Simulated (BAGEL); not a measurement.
# Si2H4OF2 (SMILES O[SiH](F)[SiH2]F) at HF/6-31G(d) (density fitting with cc-pvqz-jkfit, spherical functions)

What is the vertical ionisation energy of Si2H4OF2 at HF/6-31G* (density fitting with cc-pvqz-jkfit, spherical functions)? 

The calculation is run with BAGEL 1.2.2.

### Step 1. The molecule

The species is Si2H4OF2 (9 atoms), meant as a singlet with charge 0. SMILES: `O[SiH](F)[SiH2]F`. Geometry: relaxed at PBE0-D4/def2-TZVP. This is one conformer, not always the lowest.

Bond lengths: O1–Si2 1.634 Å, Si2–F3 1.601 Å, Si2–Si4 2.358 Å, Si4–F5 1.612 Å, O1–H6 0.959 Å, Si2–H7 1.480 Å, Si4–H8 1.485 Å, Si4–H9 1.487 Å. Some angles: O1–Si2–F3 110.8°, O1–Si2–Si4 109.5°, F3–Si2–Si4 107.8°, Si2–Si4–F5 106.0°, O1–Si2–H7 106.2°, F3–Si2–H7 107.1°, Si4–Si2–H7 115.4°, Si2–O1–H6 118.4°, Si2–Si4–H8 114.0°, Si2–Si4–H9 111.6°.

### Step 2. A single-point energy at HF/6-31G(d) (density fitting with cc-pvqz-jkfit, spherical functions)

Input file calc.json:

```json
{ "bagel": [

{
  "title": "molecule",
  "basis": "6-31gs.json",
  "df_basis": "cc-pvqz-jkfit",
  "angstrom": true,
  "geometry": [
    { "atom": "O", "xyz": [       0.844300,       1.766700,      -0.485000 ] },
    { "atom": "Si", "xyz": [       0.969400,       0.137800,      -0.453100 ] },
    { "atom": "F", "xyz": [       0.986700,      -0.459700,      -1.938500 ] },
    { "atom": "Si", "xyz": [      -0.894000,      -0.772400,       0.668300 ] },
    { "atom": "F", "xyz": [      -2.133900,       0.202600,       0.333800 ] },
    { "atom": "H", "xyz": [      -0.014200,       2.154900,      -0.665100 ] },
    { "atom": "H", "xyz": [       2.284600,      -0.163900,       0.153800 ] },
    { "atom": "H", "xyz": [      -1.253000,      -2.143900,       0.226600 ] },
    { "atom": "H", "xyz": [      -0.701500,      -0.768300,       2.142300 ] }
  ]
},

{
  "title": "hf"
},

{
  "title": "print",
  "file": "orbitals.molden",
  "orbitals": true
}

]}
```

The basis set 6-31G* is read from a file made from the Basis Set Exchange's data (not shown).

Started as:

```bash
$ BAGEL_NUM_THREADS=1 BAGEL calc.json > calc.out
```

The program printed:

```text
* using 1 threads per process

  ===============================================================
  ===============================================================

  *** Geometry ***

  { "atom" : "O", "xyz" : [      1.595496,      3.338579,     -0.916517 ] },
  { "atom" : "Si", "xyz" : [      1.831901,      0.260404,     -0.856235 ] },
  { "atom" : "F", "xyz" : [      1.864593,     -0.868707,     -3.663234 ] },
  { "atom" : "Si", "xyz" : [     -1.689415,     -1.459624,      1.262904 ] },
  { "atom" : "F", "xyz" : [     -4.032487,      0.382859,      0.630791 ] },
  { "atom" : "H", "xyz" : [     -0.026834,      4.072171,     -1.256857 ] },
  { "atom" : "H", "xyz" : [      4.317268,     -0.309726,      0.290640 ] },
  { "atom" : "H", "xyz" : [     -2.367827,     -4.051384,      0.428212 ] },
  { "atom" : "H", "xyz" : [     -1.325643,     -1.451877,      4.048360 ] },

  Number of auxiliary basis functions:      818

  Since a DF basis is specified, we compute 2- and 3-index integrals:
    o Being stored without compression. Storage requirement is 0.048 GB

  Number of basis functions:       86
  Number of electrons      :       58

    * METHOD: MOLECULE                             1.10

  *** RHF ***

  === Nuclear Repulsion ===
   307.6913627647

      * DIIS with orbital gradients will be used.

  === RHF iteration (6-31gs.json) ===
      0       -853.69621629          0.02462251           0.21
      1       -853.91396558          0.01622851           0.20
      2       -854.05325303          0.00124284           0.23
      3       -854.05471817          0.00020803           0.20
      4       -854.05475419          0.00008827           0.25
      5       -854.05475991          0.00001968           0.21
      6       -854.05476046          0.00000551           0.20
      7       -854.05476050          0.00000171           0.25
      8       -854.05476051          0.00000071           0.20
      9       -854.05476051          0.00000020           0.20
     10       -854.05476051          0.00000005           0.21
     11       -854.05476051          0.00000002           0.20
     12       -854.05476051          0.00000001           0.20
    * SCF iteration converged.

    * Permanent dipole moment:
           (    0.112435,     0.222637,    -0.481887) a.u.

    * METHOD: HF                                   3.14

    * METHOD: PRINT                                0.02

  ===============================================================
```

Run time: 4.5 s. Hardware: 1 thread of Intel Xeon Platinum 8259CL at 2.50GHz (Skylake/Cascade Lake), shared host; peak memory 0.2 GiB.

### Step 3. The doublet cation, same level

Input file hf.json:

```json
{ "bagel": [

{
  "title": "molecule",
  "basis": "6-31gs.json",
  "df_basis": "cc-pvqz-jkfit",
  "angstrom": true,
  "geometry": [
    { "atom": "O", "xyz": [    0.844300,    1.766700,   -0.485000 ] },
    { "atom": "Si", "xyz": [    0.969400,    0.137800,   -0.453100 ] },
    { "atom": "F", "xyz": [    0.986700,   -0.459700,   -1.938500 ] },
    { "atom": "Si", "xyz": [   -0.894000,   -0.772400,    0.668300 ] },
    { "atom": "F", "xyz": [   -2.133900,    0.202600,    0.333800 ] },
    { "atom": "H", "xyz": [   -0.014200,    2.154900,   -0.665100 ] },
    { "atom": "H", "xyz": [    2.284600,   -0.163900,    0.153800 ] },
    { "atom": "H", "xyz": [   -1.253000,   -2.143900,    0.226600 ] },
    { "atom": "H", "xyz": [   -0.701500,   -0.768300,    2.142300 ] }
  ]
},
{ "title": "uhf", "charge": 1, "nopen": 1 },
{ "title": "print", "file": "orbitals.molden", "orbitals": true }

]}
```

The basis set 6-31G* is read from a file made from the Basis Set Exchange's data (not shown).

Started as:

```bash
$ BAGEL_NUM_THREADS=1 BAGEL hf.json > hf.out
```

The program printed:

```text
* using 1 threads per process

  ===============================================================
  ===============================================================

  *** Geometry ***

  { "atom" : "O", "xyz" : [      1.595496,      3.338579,     -0.916517 ] },
  { "atom" : "Si", "xyz" : [      1.831901,      0.260404,     -0.856235 ] },
  { "atom" : "F", "xyz" : [      1.864593,     -0.868707,     -3.663234 ] },
  { "atom" : "Si", "xyz" : [     -1.689415,     -1.459624,      1.262904 ] },
  { "atom" : "F", "xyz" : [     -4.032487,      0.382859,      0.630791 ] },
  { "atom" : "H", "xyz" : [     -0.026834,      4.072171,     -1.256857 ] },
  { "atom" : "H", "xyz" : [      4.317268,     -0.309726,      0.290640 ] },
  { "atom" : "H", "xyz" : [     -2.367827,     -4.051384,      0.428212 ] },
  { "atom" : "H", "xyz" : [     -1.325643,     -1.451877,      4.048360 ] },

  Number of auxiliary basis functions:      818

  Since a DF basis is specified, we compute 2- and 3-index integrals:
    o Being stored without compression. Storage requirement is 0.048 GB

  Number of basis functions:       86
  Number of electrons      :       58

    * METHOD: MOLECULE                             1.07

  *** Open-shell HF ***

  === Nuclear Repulsion ===
   307.6913627647

      * DIIS with orbital gradients will be used.

  === UHF iteration (6-31gs.json) ===
      0       -853.25807064          0.05174752           0.40
      1       -853.47984029          0.03843291           0.39
      2       -853.58546369          0.02613969           0.41
      3       -853.67530209          0.00126200           0.42
      4       -853.67610008          0.00062384           0.41
      5       -853.67628002          0.00026858           0.41
      6       -853.67633155          0.00011790           0.40
      7       -853.67634802          0.00005399           0.39
      8       -853.67635411          0.00002829           0.39
      9       -853.67635659          0.00001825           0.39
     10       -853.67635802          0.00000815           0.41
     11       -853.67635820          0.00000417           0.40
     12       -853.67635825          0.00000184           0.40
     13       -853.67635826          0.00000097           0.40
     14       -853.67635826          0.00000065           0.40
     15       -853.67635826          0.00000030           0.39
     16       -853.67635826          0.00000018           0.39
     17       -853.67635826          0.00000012           0.40
     18       -853.67635826          0.00000010           0.39
     19       -853.67635826          0.00000007           0.39
     20       -853.67635826          0.00000003           0.39
     21       -853.67635826          0.00000003           0.39
     22       -853.67635826          0.00000002           0.40
     23       -853.67635826          0.00000001           0.39
     24       -853.67635826          0.00000001           0.41
    * SCF iteration converged.

    * S^2 (UHF) is 0.7654

    * Permanent dipole moment:
           (   -0.119705,     0.799364,    -1.217397) a.u.

    * METHOD: UHF                                 10.38

    * METHOD: PRINT                                0.02

  ===============================================================
```

It took 12 s on 1 thread of Intel Xeon Platinum 8259CL at 2.50GHz (Skylake/Cascade Lake), shared host; peak memory 0.19 GiB.

### Step 4. What came out

At HF/6-31G* (density fitting with cc-pvqz-jkfit, spherical functions):

| quantity | value |
| --- | --- |
| singlet Si2H4OF2: total energy | -854.05476 Eh |
| singlet Si2H4OF2: dipole moment | 1.38 D |
| singlet Si2H4OF2: HOMO energy | -11.28 eV |
| singlet Si2H4OF2: LUMO energy | 2.49 eV |
| singlet Si2H4OF2: HOMO–LUMO gap | 13.77 eV |
| doublet cation: total energy | -853.67636 Eh |
| doublet cation: ⟨S²⟩ | 0.765 |
| vertical ionisation energy (to the doublet cation) | 10.297 eV |

The vertical ionisation energy comes to 10.30 eV (237 kcal/mol). −ε(HOMO) before ionisation, 11.28 eV, is 0.98 eV above this ionisation energy.
